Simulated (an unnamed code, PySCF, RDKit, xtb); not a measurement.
**CH7LiOSi2: from the formula to a structure**

Only the formula CH7LiOSi2 is given. Aim: find the structure of lowest free energy at 298.15 K, then its properties.

Plan: many cheap relaxations first (GFN2-xTB), then density-functional screening, relaxation at PBE0-D3(BJ)/def2-SVP, vibrations and a final energy. The numbers are computed, not measured.

7 further runs of the same task are left out: 7 set aside as unsound or not needed.

## 1. Possible bonding patterns

All bonding patterns within simple valence rules are listed by program: one Lewis structure each, at most two rings and one unusual centre or charged pair. O–O, O–halogen and N–halogen bonds and N–N–N chains are not drawn. That gives 28 candidates.

c054 [Li][C@H]([SiH3])[SiH2]O; c064 [Li][SiH2][C@H](O)[SiH3]; c083 [Li][C@H]([SiH3])O[SiH3]; c086 [Li][CH2][SiH2]O[SiH3]; c122 [Li][CH2][SiH2][SiH2]O; c147 [Li][Si@](C)(O)[SiH3]; c214 [Li][SiH2][SiH2]OC; c230 [Li][C@H](O)[SiH2][SiH3]; c315 [Li][O]C[SiH2][SiH3]; c343 [Li][Si@H](C)O[SiH3]; c360 [Li][O][SiH2][SiH2]C; c380 [Li][Si@H]([SiH3])CO; c412 [Li][SiH2]CO[SiH3]; c459 [Li][Si@H](O)[SiH2]C; c515 [Li][C](O)([SiH3])[SiH3]; c545 [Li][CH2][Si@H](O)[SiH3]; c592 [Li][O]C([SiH3])[SiH3]; c623 [Li][SiH2]OC[SiH3]; c641 [Li][SiH2][Si@H](C)O; c660 [Li][Si@H](C)[SiH2]O; c694 [Li][CH2]O[SiH2][SiH3]; c708 [Li][O][Si@H](C)[SiH3]; c750 [Li][SiH2][SiH2]CO; c752 [Li][O][SiH2]C[SiH3]; c892 [Li][SiH2]O[SiH2]C; c945 [Li][SiH2]C[SiH2]O; c986 [Li][Si@H]([SiH3])OC; c996 [Li][Si@H](O)C[SiH3].

Candidates are built by distance geometry, with a force field where one applies, in up to four conformers (letters a to d). 16 starts with atoms placed at random are added, to find patterns that the rules miss.

## 2. First filter: tight binding

All 78 starts are relaxed the same way. One of them, c315a (enumerated, embedded by distance geometry and UFF), in full:

start.xyz reads:

```xyz
12
c315a
C      0.350091     0.867443     0.498297
Li    -1.888514    -0.282202     1.112023
O     -0.167964     0.178743     1.553950
Si     0.849192    -0.377779    -0.837304
Si    -0.980646    -1.489327    -1.548351
H      1.256231     1.366047     0.824943
H     -0.385653     1.531827     0.099967
H      1.453627     0.346617    -1.989204
H      1.840216    -1.334697    -0.365013
H     -1.537397    -2.260011    -0.375075
H     -1.979392    -0.535255    -2.025505
H     -0.599240    -2.418693    -2.631070
```

Run with:

```bash
$ xtb start.xyz --gfn 2 --opt
```

Log, shortened:

```text
* xtb version 6.7.1
[...]
          :  # basis functions                  39          :
[...]
          :  # electrons                        26          :
[...]
          :  Hamiltonian                  GFN2-xTB          :
[...]
          :  net charge                          0          :
          :  unpaired electrons                  0          :
[...]
   *** convergence criteria satisfied after 13 iterations ***
[...]
   *** GEOMETRY OPTIMIZATION CONVERGED AFTER 22 ITERATIONS ***
[...]
   *** convergence criteria satisfied after 3 iterations ***
[...]
         ::                     SUMMARY                     ::
         :::::::::::::::::::::::::::::::::::::::::::::::::::::
         :: total energy             -13.506680040113 Eh    ::
         :: gradient norm              0.000367290246 Eh/a0 ::
         :: HOMO-LUMO gap              2.758334476803 eV    ::
         ::.................................................::
         :: SCC energy               -13.623390749779 Eh    ::
         :: -> isotropic ES            0.101131021588 Eh    ::
         :: -> anisotropic ES          0.002686984426 Eh    ::
         :: -> anisotropic XC          0.000916075233 Eh    ::
         :: -> dispersion             -0.008415118927 Eh    ::
         :: repulsion energy           0.116710709665 Eh    ::
         :: add. restraining           0.000000000000 Eh    ::
         :: total charge              -0.000000000000 e     ::
         :::::::::::::::::::::::::::::::::::::::::::::::::::::
[...]
        13        2.0000           -0.3230165              -8.7897 (HOMO)
        14                         -0.2216495              -6.0314 (LUMO)
[...]
          | TOTAL ENERGY              -13.506680040113 Eh   |
          | GRADIENT NORM               0.000367290246 Eh/α |
          | HOMO-LUMO GAP               2.758334476803 eV   |
           -------------------------------------------------
[...]
```

## 3. The minima found

78 of the 78 relaxations converged; 8 ended on a minimum already found. 70 distinct structures remain, the lowest 22 here:

| label | start | SMILES after | spin | energy (kcal/mol) | note |
| --- | --- | --- | --- | --- | --- |
| c752c | drawn | [Li][O][SiH2]C[SiH3] | singlet | 0.0 |  |
| c752b | drawn | [Li][O][SiH2]C[SiH3] | singlet | 2.2 |  |
| c343b | drawn | [Li][O]([SiH3])[SiH][CH3] ‡ | singlet | 5.1 | bonds changed |
| c892b | drawn | [Li][O]([SiH2])[SiH2][CH3] ‡ | singlet | 5.1 | bonds changed |
| c343c | drawn | [Li][O]([SiH3])[SiH][CH3] ‡ | singlet | 5.3 | bonds changed |
| c892c | drawn | [H]1[Li]2[SiH2][O][SiH2][CH2]12 ‡ | singlet | 6.6 | bonds changed |
| c360a | drawn | [Li][O][SiH2][SiH2]C | singlet | 7.7 |  |
| c360b | drawn | [Li][O][SiH2][SiH2]C | singlet | 7.7 |  |
| c708a | drawn | [Li][O][Si@H](C)[SiH3] | singlet | 7.8 |  |
| c360c | drawn | [Li][O][SiH2][SiH2]C | singlet | 8.0 |  |
| c086b | drawn | [Li][CH2][SiH2]O[SiH3] | singlet | 19.4 |  |
| c086a | drawn | [Li][CH2][SiH2]O[SiH3] | singlet | 19.5 |  |
| c855 | random | [OH][SiH2]1[LiH][SiH][CH2]1 ‡ | singlet | 33.3 |  |
| c412a | drawn | [SiH3][O]1[Li][SiH2][CH2]1 ‡ | singlet | 35.7 | bonds changed |
| c945b | drawn | [Li]1[OH][SiH2][CH2][SiH2]1 ‡ | singlet | 40.3 | bonds changed |
| c054b | drawn | [SiH3][CH]1[Li][OH][SiH2]1 ‡ | singlet | 44.9 | bonds changed |
| c262 | random | [H][H].[LiH]1[O][SiH][CH2][SiH]1 ‡ | singlet | 44.9 | fell apart |
| c996a | drawn | [Li][OH][SiH][CH2][SiH3] ‡ | singlet | 45.2 | bonds changed |
| c996b | drawn | [Li][OH][SiH][CH2][SiH3] ‡ | singlet | 45.2 | bonds changed |
| c083a | drawn | [SiH3][CH]1[Li][O]1[SiH3] ‡ | singlet | 45.6 | bonds changed |
| c623c | drawn | [Li][O]([SiH2])[CH2][SiH3] ‡ | singlet | 46.0 | bonds changed |
| c813 | random | [CH3][SiH][Si][OH].[H].[H].[Li] ‡ | singlet | 47.0 | fell apart |

‡ marks the bonded skeleton alone, with all bonds drawn single: no Lewis structure was assigned that passes a check against the bond lengths.

## 4. Single points on the low minima

A choice of the minima (the low ones first, few conformers of a pattern, up to a cap) and the lowest that fell apart get a single point at r2SCAN-D4/def2-SVP on the tight-binding geometry, and one at HF/STO-3G for comparison. The lowest singlets are also tried as triplets at the same geometry (label ending in t). Within 40 kcal/mol but not screened, among others: c360c. The first, c752c:

input.yaml reads:

```yaml
crystal:
  periodic: [false, false, false]
  atoms:
    - {symbol: C, position_ang: [1.678075, 0.556367, -1.301594]}
    - {symbol: Li, position_ang: [-0.210061, -2.786275, -0.444470]}
    - {symbol: O, position_ang: [-0.020818, -1.733371, -1.654310]}
    - {symbol: Si, position_ang: [0.610048, -0.528560, -2.462745]}
    - {symbol: Si, position_ang: [2.885473, -0.432985, -0.266840]}
    - {symbol: H, position_ang: [1.480957, -1.025863, -3.542844]}
    - {symbol: H, position_ang: [-0.444515, 0.332506, -3.025915]}
    - {symbol: H, position_ang: [2.208387, 1.296422, -1.897129]}
    - {symbol: H, position_ang: [1.011937, 1.113527, -0.641844]}
    - {symbol: H, position_ang: [2.161754, -1.531146, 0.459025]}
    - {symbol: H, position_ang: [3.541575, 0.386825, 0.764670]}
    - {symbol: H, position_ang: [3.942016, -1.050433, -1.074931]}
basis:
  gaussian:
    orbitals: def2-SVP
hamiltonian:
  xc: r2scan
  dispersion: d4
scf:
  lower_state_search: "off"
```

Run with:

```bash
$ dft run input.yaml --threads 2 --pin off --max-ram 4350MiB --events-out events.jsonl --progress --plain --runs-dir runs
```

Log, shortened:

```text
Warning: RAYON_NUM_THREADS=2 ignored (pool sized by the plan → 2); use --threads N
Functional definition: r2SCAN
  name "r2SCAN"
[...]
1235 factors; their error is unknown
[...]
mean field -19149.66297618 eV, -703.7371342667 hartree, gradient 4.8e-6 eV, S^2 0.000000; 0 other end points of the search recorded, 0 dependent functions left out
reference -19149.66300171 eV, -703.7371352051 hartree; 26, 26 occupied and 82, 82 virtual orbitals, 1235 factors
Total energy: -19149.73555193 eV, -703.7398013763 hartree
Checks for a lower state left out: stability, starts, cluster_reference, orbital_swaps, neighbouring_geometries, increment
```

Run time: 2.8 s. Hardware: 2 threads of Intel Xeon at 2.70GHz, shared host.

Relative energies in kcal/mol, each column from its lowest structure that stays in one piece:

| label | SMILES | spin | GFN2-xTB | HF/STO-3G | r2SCAN-D4/def2-SVP |
| --- | --- | --- | --- | --- | --- |
| c752c | [Li][O][SiH2]C[SiH3] | singlet | 0.0 | 6.1 | 0.0 |
| c752b | [Li][O][SiH2]C[SiH3] | singlet | 2.2 | 2.8 | 1.6 |
| c708a | [Li][O][Si@H](C)[SiH3] | singlet | 7.8 | 0.0 | 3.1 |
| c360a | [Li][O][SiH2][SiH2]C | singlet | 7.7 | 4.3 | 5.8 |
| c360b | [Li][O][SiH2][SiH2]C | singlet | 7.7 | 3.5 | 6.5 |
| c892b | [Li][O]([SiH2])[SiH2][CH3] ‡ | singlet | 5.1 | 7.6 | 15.8 |
| c343b | [Li][O]([SiH3])[SiH][CH3] ‡ | singlet | 5.1 | 10.6 | 19.5 |
| c343c | [Li][O]([SiH3])[SiH][CH3] ‡ | singlet | 5.3 | 11.4 | 20.0 |
| c892c | [H]1[Li]2[SiH2][O][SiH2][CH2]12 ‡ | singlet | 6.6 | 34.4 | 25.0 |
| c086a | [Li][CH2][SiH2]O[SiH3] | singlet | 19.5 | 62.0 | 26.2 |
| c086b | [Li][CH2][SiH2]O[SiH3] | singlet | 19.4 | 60.3 | 26.8 |
| c412a | [SiH3][O]1[Li][SiH2][CH2]1 ‡ | singlet | 35.7 | 16.5 | 52.7 |
| c708at | [Li][O][Si@H](C)[SiH3] | triplet | – | – | 101.6 |
| c855 | [OH][SiH2]1[LiH][SiH][CH2]1 ‡ | singlet | 33.3 | 95.7 | 109.7 |
| c752ct | [Li][O][SiH2]C[SiH3] | triplet | – | – | 110.2 |
| c262 | [H][H].[LiH]1[O][SiH][CH2][SiH]1 ‡ | singlet | 44.9 | 139.3 | 136.2 |

‡ marks the bonded skeleton alone, with all bonds drawn single: no Lewis structure was assigned that passes a check against the bond lengths.

Measured from c752c, GFN2-xTB misplaces c855 by 76 kcal/mol against r2SCAN-D4/def2-SVP, so minima dropped on its energies alone could hide the lowest isomer.

## 5. Patterns that tight binding lost

Some ordinary bonding patterns rearranged or fell apart under GFN2-xTB. Their starts are relaxed at r2SCAN-D4/def2-SVP instead (label ending in r). The first, c147ar:

input.yaml reads:

```yaml
crystal:
  periodic: [false, false, false]
  atoms:
    - {symbol: C, position_ang: [-1.048149, -1.003607, -1.139196]}
    - {symbol: Li, position_ang: [-1.581361, 1.846799, 0.846242]}
    - {symbol: O, position_ang: [1.293284, 0.609922, -0.438087]}
    - {symbol: Si, position_ang: [-0.349244, 0.707429, -0.898958]}
    - {symbol: Si, position_ang: [-0.510759, 1.848053, -2.782936]}
    - {symbol: H, position_ang: [-0.991582, -1.524203, -0.193227]}
    - {symbol: H, position_ang: [-0.510820, -1.515683, -1.932304]}
    - {symbol: H, position_ang: [-2.070746, -0.948768, -1.400867]}
    - {symbol: H, position_ang: [1.560427, 1.517339, -0.181806]}
    - {symbol: H, position_ang: [0.022156, 3.230541, -2.643201]}
    - {symbol: H, position_ang: [0.242401, 1.108920, -3.804858]}
    - {symbol: H, position_ang: [-1.931426, 1.960324, -3.224958]}
basis:
  gaussian:
    orbitals: def2-SVP
relax:
  f_tol: 0.01
scf:
  lower_state_search: "off"
hamiltonian:
  xc: {name: r2SCAN}
  dispersion: d4
```

Run with:

```bash
$ dft run input.yaml --threads 2 --pin off --max-ram 4350MiB --events-out events.jsonl --progress --plain --runs-dir runs
```

Log, shortened:

```text
Warning: RAYON_NUM_THREADS=2 ignored (pool sized by the plan → 2); use --threads N
[...]
[... 2 set-up lines as earlier in the session ...]
[...]
1235 factors; their error is unknown
[...]
mean field -19147.31908170 eV, -703.6509977335 hartree, gradient 9.2e-6 eV, S^2 0.000000; 0 other end points of the search recorded, 0 dependent functions left out
[...]
reference -19147.31910294 eV, -703.6509985140 hartree; 26, 26 occupied and 82, 82 virtual orbitals, 1235 factors
[...]
Atom 8 at     1.719069     1.280795    -0.048101 Å, force    -0.003648    -0.005529    -0.002289 eV/Å
Atom 9 at     0.080503     3.219375    -2.787512 Å, force    -0.000894    -0.000156     0.000715 eV/Å
Atom 10 at     0.046728     1.158960    -4.022446 Å, force    -0.000406     0.001151     0.000816 eV/Å
Atom 11 at    -1.998597     2.101270    -3.161612 Å, force     0.001218     0.001311     0.000085 eV/Å
Dipole moment:    -0.787388     0.729792     1.251933 e Å
Checks for a lower state left out: stability, starts, cluster_reference, orbital_swaps, neighbouring_geometries, increment
```

It took 46 s on 2 threads of Intel Xeon at 2.70GHz, shared host.

Energies at r2SCAN-D4/def2-SVP after that relaxation, from the lowest structure of the screen (which was not relaxed at this level):

| label | SMILES | spin | energy (kcal/mol) |
| --- | --- | --- | --- |
| c147ar | [Li][Si@](C)(O)[SiH3] | singlet | 42.7 |
| c343ar | [CH3][SiH]1[Li][H][SiH2][O]1 ‡ | singlet | 19.7 |
| c459ar | [Li][Si@H](O)[SiH2]C | singlet | 41.6 |

‡ marks the bonded skeleton alone, with all bonds drawn single: no Lewis structure was assigned that passes a check against the bond lengths.

## 6. Relaxing the best candidates

6 candidates are relaxed at PBE0-D3(BJ)/def2-SVP (chosen among the lowest in one piece). The first, c752c:

input.yaml reads:

```yaml
crystal:
  periodic: [false, false, false]
  atoms:
    - {symbol: C, position_ang: [1.678075, 0.556367, -1.301594]}
    - {symbol: Li, position_ang: [-0.210061, -2.786275, -0.444470]}
    - {symbol: O, position_ang: [-0.020818, -1.733371, -1.654310]}
    - {symbol: Si, position_ang: [0.610048, -0.528560, -2.462745]}
    - {symbol: Si, position_ang: [2.885473, -0.432985, -0.266840]}
    - {symbol: H, position_ang: [1.480957, -1.025863, -3.542844]}
    - {symbol: H, position_ang: [-0.444515, 0.332506, -3.025915]}
    - {symbol: H, position_ang: [2.208387, 1.296422, -1.897129]}
    - {symbol: H, position_ang: [1.011937, 1.113527, -0.641844]}
    - {symbol: H, position_ang: [2.161754, -1.531146, 0.459025]}
    - {symbol: H, position_ang: [3.541575, 0.386825, 0.764670]}
    - {symbol: H, position_ang: [3.942016, -1.050433, -1.074931]}
basis:
  gaussian: {orbitals: def2-SVP}
total_charge: 0
magnetization: {spin_polarized: false}
hamiltonian: {xc: {name: PBE0}, dispersion: d3bj}
scf: {lower_state_search: off}
relax: {f_tol: 0.003}
```

Run with:

```bash
$ dft run input.yaml --threads 2 --pin off --max-ram 4350MiB --events-out events.jsonl --progress --plain --runs-dir runs
```

Log, shortened:

```text
Warning: RAYON_NUM_THREADS=2 ignored (pool sized by the plan → 2); use --threads N
[...]
Functional definition: PBE0
  name "PBE0"
[...]
1170 factors; integrals over basis functions are off by at most 3.8e-4 eV
[...]
mean field -19142.11842773 eV, -703.4598772253 hartree, gradient 2.3e-6 eV, S^2 0.000000; 0 other end points of the search recorded, 0 dependent functions left out
[...]
Atom 8 at     1.020500     1.226799    -0.721841 Å, force     0.000098    -0.000566    -0.000216 eV/Å
Atom 9 at     1.827160    -1.399043     0.626167 Å, force    -0.000857    -0.000653    -0.000448 eV/Å
Atom 10 at     3.546494     0.220201     0.739759 Å, force    -0.000386    -0.000052    -0.000207 eV/Å
Atom 11 at     3.564100    -1.442583    -1.022919 Å, force    -0.000332     0.000200    -0.000616 eV/Å
Dipole moment:     0.098776    -0.434925     0.901302 e Å
Checks for a lower state left out: stability, starts, cluster_reference, orbital_swaps, neighbouring_geometries, increment
```

It took 44 s on 2 threads of Intel Xeon at 2.70GHz, shared host.

Energy change by step (eV): 0.0000, -0.0871, -0.1011, -0.1118, -0.1274, -0.1412, -0.1572, -0.1641, -0.1713, -0.1742, -0.1753, -0.1744, -0.1753, -0.1753, -0.1753.

After the run. Bond lengths: Li2–O3 1.648 Å, C1–Si4 1.915 Å, O3–Si4 1.615 Å, C1–Si5 1.862 Å, Si4–H6 1.505 Å, Si4–H7 1.504 Å, C1–H8 1.104 Å, C1–H9 1.104 Å, Si5–H10 1.524 Å, Si5–H11 1.497 Å, Si5–H12 1.495 Å. Some angles: Li2–O3–Si4 140.3°, C1–Si4–O3 107.9°, Si4–C1–Si5 109.2°, C1–Si4–H6 106.0°, C1–Si4–H7 107.4°, O3–Si4–H6 113.9°, O3–Si4–H7 114.5°, Si4–C1–H8 111.9°, Si4–C1–H9 110.5°, Si5–C1–H8 109.1°.

[end of part 1 of 3]
